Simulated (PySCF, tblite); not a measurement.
# C6H13BrSi: geometry, infrared bands and NMR shifts

What infrared bands and NMR shifts should C6H13BrSi (`C[Si]1(CBr)CCCC1`) show?

Computed with tblite 0.8.0 and PySCF 2.14.0, with density-fitted response routines of our own, on a single molecule in the gas phase. Atoms count from 0, in the outputs and in this text.

## 1. The starting structure

21 atoms, charge 0, multiplicity 1; geometry from: force field or distance geometry start.

Bonds of the start (Å): C0–Si1 1.83, Si1–C2 1.84, C2–Br3 1.95, Si1–C4 1.89, C4–C5 1.53, C5–C6 1.51, C6–C7 1.51, C7–Si1 1.88, C0–H8 1.11, C0–H9 1.13, C0–H10 1.11, C2–H11 1.11, C2–H12 1.14, C4–H13 1.08, C4–H14 1.11, C5–H15 1.11, C5–H16 1.11, C6–H17 1.12, C6–H18 1.11, C7–H19 1.10, C7–H20 1.10.

## 2. Optimising the geometry with GFN2-xTB

The job: settings as JSON, then the geometry in Å.

```
{"job": {"kind": "relax", "xc": "GFN2-xTB", "basis": "xTB"}, "charge": 0, "multiplicity": 1}
C     -1.648100     1.542500    -0.598900
Si    -0.662600     0.111100    -0.023200
C     -1.761600    -1.282800     0.473600
Br    -2.171800    -2.477600    -1.006200
C      0.547300     0.603500     1.344700
C      1.686100    -0.318400     0.919500
C      1.931100    -0.076800    -0.550800
C      0.644100    -0.390400    -1.274500
H     -1.216300     1.880000    -1.561900
H     -2.734900     1.256300    -0.698900
H     -1.517900     2.363400     0.129400
H     -1.352200    -1.897200     1.298300
H     -2.770400    -0.858500     0.779900
H      0.180000     0.407600     2.340100
H      0.855600     1.647700     1.139100
H      2.573800    -0.145800     1.564700
H      1.324200    -1.364300     1.030100
H      2.693100    -0.810000    -0.908300
H      2.285700     0.958000    -0.733200
H      0.545200    -1.449500    -1.547400
H      0.560700     0.318000    -2.116400
```

Command:

```bash
$ OMP_NUM_THREADS=1 python probes_run.py task.json out
```

This one command runs all jobs of the session in turn.

The log of the run:

```text
step      E/eV     max force
  0    -686.99044    2.401
  1    -687.23198    0.771
  2    -687.32120    0.657
  3    -687.41022    0.765
  4    -687.48400    0.675
  5    -687.52414    0.408
  6    -687.55217    0.432
  7    -687.57562    0.405
  8    -687.59064    0.219
  9    -687.59963    0.188
 10    -687.60605    0.170
 11    -687.61262    0.190
 12    -687.61929    0.166
 13    -687.62468    0.135
 14    -687.62863    0.121
 15    -687.63216    0.110
 16    -687.63580    0.152
 17    -687.63916    0.139
 18    -687.64200    0.126
 19    -687.64471    0.161
 20    -687.64777    0.145
 21    -687.65084    0.145
 22    -687.65299    0.087
 23    -687.65426    0.079
 24    -687.65546    0.084
 25    -687.65710    0.118
 26    -687.65910    0.119
 27    -687.66096    0.079
 28    -687.66239    0.075
 29    -687.66359    0.096
 30    -687.66473    0.102
 31    -687.66566    0.075
 32    -687.66623    0.055
 33    -687.66663    0.048
 34    -687.66709    0.059
 35    -687.66783    0.070
 36    -687.66904    0.108
 37    -687.67083    0.131
 38    -687.67296    0.139
 39    -687.67500    0.141
 40    -687.67722    0.119
 41    -687.67978    0.117
 42    -687.68271    0.164
 43    -687.68665    0.192
 44    -687.69182    0.220
 45    -687.69774    0.195
 46    -687.70280    0.135
 47    -687.70552    0.154
 48    -687.69770    0.366
 49    -687.70914    0.092
 50    -687.71049    0.085
 51    -687.71370    0.083
 52    -687.71435    0.066
 53    -687.71578    0.062
 54    -687.71650    0.053
 55    -687.71718    0.041
 56    -687.71754    0.040
 57    -687.71795    0.035
 58    -687.71826    0.039
 59    -687.71861    0.045
 60    -687.71899    0.042
 61    -687.71945    0.049
 62    -687.71993    0.045
 63    -687.72047    0.060
 64    -687.72112    0.071
 65    -687.72193    0.072
 66    -687.72278    0.066
 67    -687.72353    0.054
 68    -687.72413    0.056
 69    -687.72475    0.061
 70    -687.72540    0.059
 71    -687.72601    0.050
 72    -687.72637    0.038
 73    -687.72663    0.037
 74    -687.72686    0.040
 75    -687.72713    0.035
 76    -687.72732    0.028
 77    -687.72746    0.026
 78    -687.72759    0.025
 79    -687.72775    0.027
 80    -687.72793    0.028
 81    -687.72812    0.029
 82    -687.72838    0.035
 83    -687.72877    0.050
 84    -687.72893    0.068
 85    -687.72962    0.054
 86    -687.72993    0.045
 87    -687.73039    0.038
 88    -687.73056    0.040
 89    -687.73114    0.043
 90    -687.73161    0.041
 91    -687.73213    0.060
 92    -687.73255    0.062
 93    -687.73271    0.073
 94    -687.73313    0.046
 95    -687.73336    0.033
 96    -687.73382    0.050
 97    -687.73413    0.065
 98    -687.73452    0.055
 99    -687.73478    0.035
100    -687.73499    0.046
101    -687.73524    0.048
102    -687.73549    0.038
103    -687.73565    0.024
104    -687.73574    0.023
105    -687.73584    0.030
106    -687.73598    0.032
107    -687.73616    0.034
108    -687.73632    0.029
109    -687.73642    0.024
110    -687.73652    0.024
111    -687.73667    0.031
112    -687.73687    0.044
113    -687.73707    0.041
114    -687.73720    0.026
115    -687.73730    0.022
116    -687.73740    0.019
117    -687.73750    0.027
118    -687.73758    0.024
119    -687.73765    0.019
120    -687.73771    0.021
121    -687.73776    0.018
122    -687.73781    0.017
123    -687.73783    0.012
124    -687.73786    0.013
125    -687.73789    0.012
126    -687.73792    0.013
127    -687.73796    0.014
128    -687.73799    0.014
129    -687.73803    0.013
130    -687.73806    0.010
131    -687.73809    0.011
132    -687.73811    0.011
133    -687.73813    0.012
134    -687.73815    0.012
135    -687.73819    0.010
136    -687.73821    0.009
```

The steps of the relaxation: (not every step is listed)

```csv
step,energy from step 0 (eV),largest force (eV/Å)
0,0.0000,2.4013
1,-0.2415,0.7709
2,-0.3308,0.6571
3,-0.4198,0.7648
4,-0.4936,0.6749
5,-0.5337,0.4075
6,-0.5617,0.4322
7,-0.5852,0.4048
8,-0.6002,0.2193
20,-0.6573,0.1448
32,-0.6758,0.0555
44,-0.7014,0.2201
56,-0.7271,0.0403
68,-0.7337,0.0564
80,-0.7375,0.0282
92,-0.7421,0.0616
104,-0.7453,0.0234
116,-0.7470,0.0190
128,-0.7475,0.0136
131,-0.7477,0.0114
132,-0.7477,0.0114
133,-0.7477,0.0119
134,-0.7477,0.0122
135,-0.7477,0.0105
136,-0.7478,0.0093
```

Close pairs (by a distance rule), those that changed most:

```csv
bond,before (Å),after (Å),change (Å)
Si1–C2,1.843,1.919,+0.076
C0–Si1,1.831,1.901,+0.070
C2–H12,1.136,1.086,-0.050
C0–H9,1.128,1.086,-0.042
Si1–C7,1.877,1.907,+0.030
C6–H17,1.116,1.091,-0.025
C0–H8,1.108,1.085,-0.023
C6–C7,1.509,1.531,+0.021
```

The end geometry stands in the next job.

## 3. Infrared spectrum with GFN2-xTB

The job: settings as JSON, then the geometry in Å.

```
{"job": {"kind": "ir", "xc": "GFN2-xTB", "basis": "xTB"}, "charge": 0, "multiplicity": 1}
C     -1.640641     1.581552    -0.697242
Si    -0.670221     0.090055    -0.028167
C     -1.915808    -1.264400     0.516182
Br    -2.999886    -1.792871    -1.020556
C      0.565694     0.491273     1.370478
C      1.862166    -0.188054     0.923251
C      1.970211    -0.067452    -0.594231
C      0.667087    -0.583045    -1.209667
H     -0.972214     2.355667    -1.060540
H     -2.283882     1.286917    -1.520935
H     -2.271197     2.021622     0.069873
H     -1.442465    -2.173603     0.875950
H     -2.616167    -0.912487     1.268055
H      0.274348     0.154148     2.363103
H      0.722404     1.567034     1.433948
H      2.732064     0.252248     1.413734
H      1.828962    -1.245938     1.192564
H      2.835434    -0.616261    -0.969954
H      2.100431     0.984431    -0.856388
H      0.678191    -1.673434    -1.229351
H      0.566570    -0.250459    -2.240579
```

The log of the run:

```text
mode    cm-1     km/mol
  1      31.7      3.07
  2      66.4      1.57
  3      86.8      0.94
  4     104.2      0.41
  5     134.9      0.43
  6     166.1      0.33
  7     192.9      4.25
  8     217.9      8.00
  9     270.2      0.23
 10     386.8     20.14
 11     497.9      5.29
 12     561.5     29.10
 13     639.2     12.65
 14     679.3      1.95
 15     707.9     17.01
 16     724.2     30.21
 17     740.1     23.89
 18     767.0      2.87
 19     813.1    118.20
 20     831.3    135.04
 21     847.7    169.92
 22     898.1     22.00
 23     927.4      0.99
 24     961.7      0.17
 25    1029.8      1.67
 26    1054.4     19.07
 27    1079.3     11.77
 28    1109.8      4.14
 29    1125.6     37.10
 30    1171.2      2.67
 31    1200.0      1.26
 32    1215.3      0.23
 33    1273.1      3.40
 34    1278.7      6.83
 35    1326.3      2.09
 36    1340.1      2.91
 37    1370.0     27.05
 38    1426.0     13.68
 39    1471.7      3.19
 40    1472.3      0.85
 41    1475.4      1.17
 42    1484.4      3.39
 43    1498.7      0.98
 44    1507.3      0.27
 45    2962.1     18.93
 46    2969.3     22.56
 47    2981.1     16.74
 48    2984.5     63.48
 49    2987.7     79.82
 50    2998.5     89.51
 51    3011.8      8.21
 52    3013.4      5.12
 53    3015.7     25.32
 54    3017.6     22.67
 55    3038.7     18.24
 56    3045.4     20.26
 57    3047.8     23.17
```

Which atoms move in the most intense modes:

```csv
cm⁻¹,km/mol,atoms
724,30.2,"C2 19 %, H20 15 %, H19 12 %, Si1 11 %"
813,118.2,"H10 24 %, Si1 19 %, C0 16 %, H9 13 %"
831,135.0,"H9 26 %, Si1 25 %, C0 14 %"
848,169.9,"H8 21 %, Si1 20 %, H10 12 %"
1126,37.1,"H17 15 %, H13 14 %, H20 14 %, H15 14 %"
2984,63.5,"H19 54 %, H18 26 %"
2988,79.8,"H17 45 %, H15 24 %, H18 14 %"
2998,89.5,"H14 61 %, H13 20 %"
```

## 4. NMR shieldings: PBE0/pcSseg-1

The job, as its differences from that of step 3:

```diff
@@ -1,2 +1,2 @@
-{"job": {"kind": "ir", "xc": "GFN2-xTB", "basis": "xTB"}, "charge": 0, "multiplicity": 1}
+{"job": {"kind": "nmr", "xc": "PBE0", "basis": "pcSseg-1"}, "charge": 0, "multiplicity": 1}
 C     -1.640641     1.581552    -0.697242
```

With the program's defaults for keys left out, this is: GIAO PBE0/pcSseg-1 NMR shielding, non-relativistic, gas phase.

The log of the run:

```text
coarse grid: 76960 points
cycle   1  E = -3099.0466677913  dE = -5.597e-01  |g| = 8.416e-01  |ddm| = 4.115e+00
cycle   2  E = -3099.0319379125  dE =  1.473e-02  |g| = 6.626e-01  |ddm| = 9.361e-01
cycle   3  E = -3099.1164777711  dE = -8.454e-02  |g| = 1.624e-01  |ddm| = 6.649e-01
cycle   4  E = -3099.1230297775  dE = -6.552e-03  |g| = 3.236e-02  |ddm| = 1.776e-01
cycle   5  E = -3099.1232358886  dE = -2.061e-04  |g| = 8.432e-03  |ddm| = 3.557e-02
cycle   6  E = -3099.1232539737  dE = -1.809e-05  |g| = 1.491e-03  |ddm| = 8.717e-03
cycle   7  E = -3099.1232544958  dE = -5.221e-07  |g| = 6.252e-04  |ddm| = 2.318e-03
final grid: 162088 points
cycle   8  E = -3099.1232614513  dE = -5.287e-08  |g| = 8.109e-04  |ddm| = 3.655e-03
cycle   9  E = -3099.1232612493  dE =  2.020e-07  |g| = 1.188e-03  |ddm| = 2.065e-03
cycle  10  E = -3099.1232616302  dE = -3.809e-07  |g| = 9.089e-05  |ddm| = 1.190e-03
cycle  11  E = -3099.1232616322  dE = -1.933e-09  |g| = 5.605e-06  |ddm| = 9.947e-05
cycle  12  E = -3099.1232616322  dE = -4.547e-13  |g| = 3.796e-06  |ddm| = 1.276e-05
converged SCF energy = -3099.1232616322

GIAO shielding tensors (ppm)
atom      isotropic    diamagn.    paramagn.     s11        s22        s33       span
  0 C      191.504     253.322     -61.818    186.216    191.734    196.562     10.346
  1 Si     327.537     879.433    -551.897    298.049    338.726    345.834     47.785
  2 C      160.000     252.343     -92.343    139.278    152.731    187.990     48.713
  3 Br    2493.935    3121.999    -628.064   2186.869   2237.208   3057.728    870.859
  4 C      172.358     254.318     -81.959    161.443    170.010    185.622     24.179
  5 C      155.383     248.805     -93.422    135.464    159.182    171.502     36.038
  6 C      156.262     249.139     -92.877    137.653    159.433    171.698     34.045
  7 C      171.435     253.023     -81.588    162.419    167.025    184.861     22.442
  8 H       31.786      31.200       0.586     26.611     29.547     39.202     12.591
  9 H       30.794      29.596       1.198     24.840     30.547     36.994     12.154
 10 H       31.660      29.912       1.748     27.407     28.258     39.315     11.908
 11 H       29.125      30.944      -1.819     22.224     28.676     36.475     14.252
 12 H       29.072      29.984      -0.911     22.058     28.448     36.711     14.653
 13 H       31.022      31.965      -0.944     26.585     28.782     37.698     11.113
 14 H       31.263      32.371      -1.109     26.053     29.388     38.347     12.295
 15 H       29.663      29.811      -0.148     23.941     27.255     37.792     13.851
 16 H       30.578      31.561      -0.983     26.615     28.073     37.046     10.431
 17 H       29.677      29.781      -0.104     23.989     27.308     37.733     13.744
 18 H       30.668      31.608      -0.940     26.335     28.267     37.402     11.067
 19 H       31.073      31.807      -0.733     25.294     30.541     37.384     12.090
 20 H       30.703      31.493      -0.789     25.872     29.325     36.913     11.041
```

Wall time 54 s (1 thread of Arm Neoverse V2, shared host); peak memory 0.98 GiB.

The references, computed at this level on geometries of the same kind, shield at (ppm): 1H TMS 31.72, 13C TMS 186.9, 29Si TMS 349.2, 79Br HBr 2622. Their shielding less the atom's gives the shift. The references are single molecules in the gas phase. Atoms listed in one row are averaged.

```csv
atoms,environment,σ (ppm),δ (ppm),δ scaled to CDCl3
"C5, C6",sp3 CH2 in a ring,155.8,31.1,28.4
C2,sp3 CH2 bonded to Br and Si,160.0,26.9,9.5
"C4, C7",sp3 CH2 bonded to Si,171.9,15.0,12.8
C0,methyl carbon bonded to Si,191.5,-4.6,-6.4
"H11, H12",hydrogen on an sp3 CH2 bonded to Br and Si,29.10,2.62,2.57
"H16, H17",hydrogen on an sp3 CH2 in a ring,30.13,1.59,1.60
"H15, H18",hydrogen on an sp3 CH2 in a ring,30.17,1.55,1.57
"H14, H20",hydrogen on an sp3 CH2 bonded to Si,30.98,0.73,0.80
"H13, H19",hydrogen on an sp3 CH2 bonded to Si,31.05,0.67,0.74
"H8, H9, H10",hydrogen on a methyl carbon bonded to Si,31.41,0.30,0.39
Si1,"silicon bonded to 4 C, in a 5-membered ring",327.5,21.6,–
Br3,bromine bonded to C,2494,128,–
```

The scaled column applies a straight-line fit of computed shieldings to shifts measured in CDCl3, with any fitted terms for Cl, Br or S neighbours (root-mean-square error 0.16 ppm for H, 1.9 ppm for C).

The run also stored atomic charges by several schemes (e):

```csv
atoms,Mulliken,IAO,Hirshfeld,ESP fit
C0,-0.61,-0.72,-0.22,-0.68
Si1,1.07,1.05,0.39,0.77
C2,-0.50,-0.58,-0.14,-0.76
Br3,-0.20,-0.07,-0.05,-0.09
"C4, C7",-0.55,-0.55,-0.17,-0.31
"C5, C6",-0.23,-0.25,-0.07,0.04
```

Mayer bond orders: C0–Si1 1.00, Si1–C2 0.82, C2–Br3 0.99, Si1–C4 0.89, C4–C5 1.03, C5–C6 1.03, C6–C7 1.04, C7–Si1 0.92.

Ring of atoms Si1, C4, C5, C6, C7: NICS(0) -4.6, NICS(1) -3.9, NICS(1)zz -2.0 ppm (means of both faces).

## 5. Outcome

| quantity | value |
| --- | --- |
| strongest single infrared mode (GFN2-xTB) | 848 cm⁻¹, 170 km/mol |
| zero-point energy (GFN2-xTB) | 110.4 kcal/mol |
| 13C shifts against TMS (PBE0/pcSseg-1, means over atoms taken as alike) | 31.1, 26.9, 15.0, -4.6 ppm |
| 1H shifts against TMS (PBE0/pcSseg-1, means over atoms taken as alike) | 2.62, 1.59, 1.55, 0.73, 0.67, 0.30 ppm |
| 29Si shifts against TMS (PBE0/pcSseg-1) | 21.6 ppm |
| 79Br shifts against HBr (PBE0/pcSseg-1) | 128 ppm |

What this shows: The optimisation took 136 steps and gained 0.748 eV; among the close pairs (by a distance rule), Si1–C2 changed most, from 1.843 to 1.919 Å. All 57 modes are real, so the xTB geometry is a minimum. The strongest single mode, at 848 cm⁻¹, is spread over many atoms; the largest shares are those of H8, Si1. Unscaled tight-binding wavenumbers are off by several per cent, some by more. Its intensities can rank the bands wrongly. C2 stands next to heavy halogen, whose spin-orbit shielding this run leaves out, so the computed shift lies too far downfield, most of all for carbon beside Br or I. The most deshielded hydrogen is H11, H12 (mean) (hydrogen on an sp3 CH2 bonded to Br and Si), at 2.62 ppm: its carbon carries Br, which withdraws density. At PBE0/pcSseg-1: The largest span, 871 ppm, is at Br3, where the paramagnetic term is -628 ppm. Spin-orbit coupling is left out, which matters for shieldings and couplings at and beside the heavy atoms.
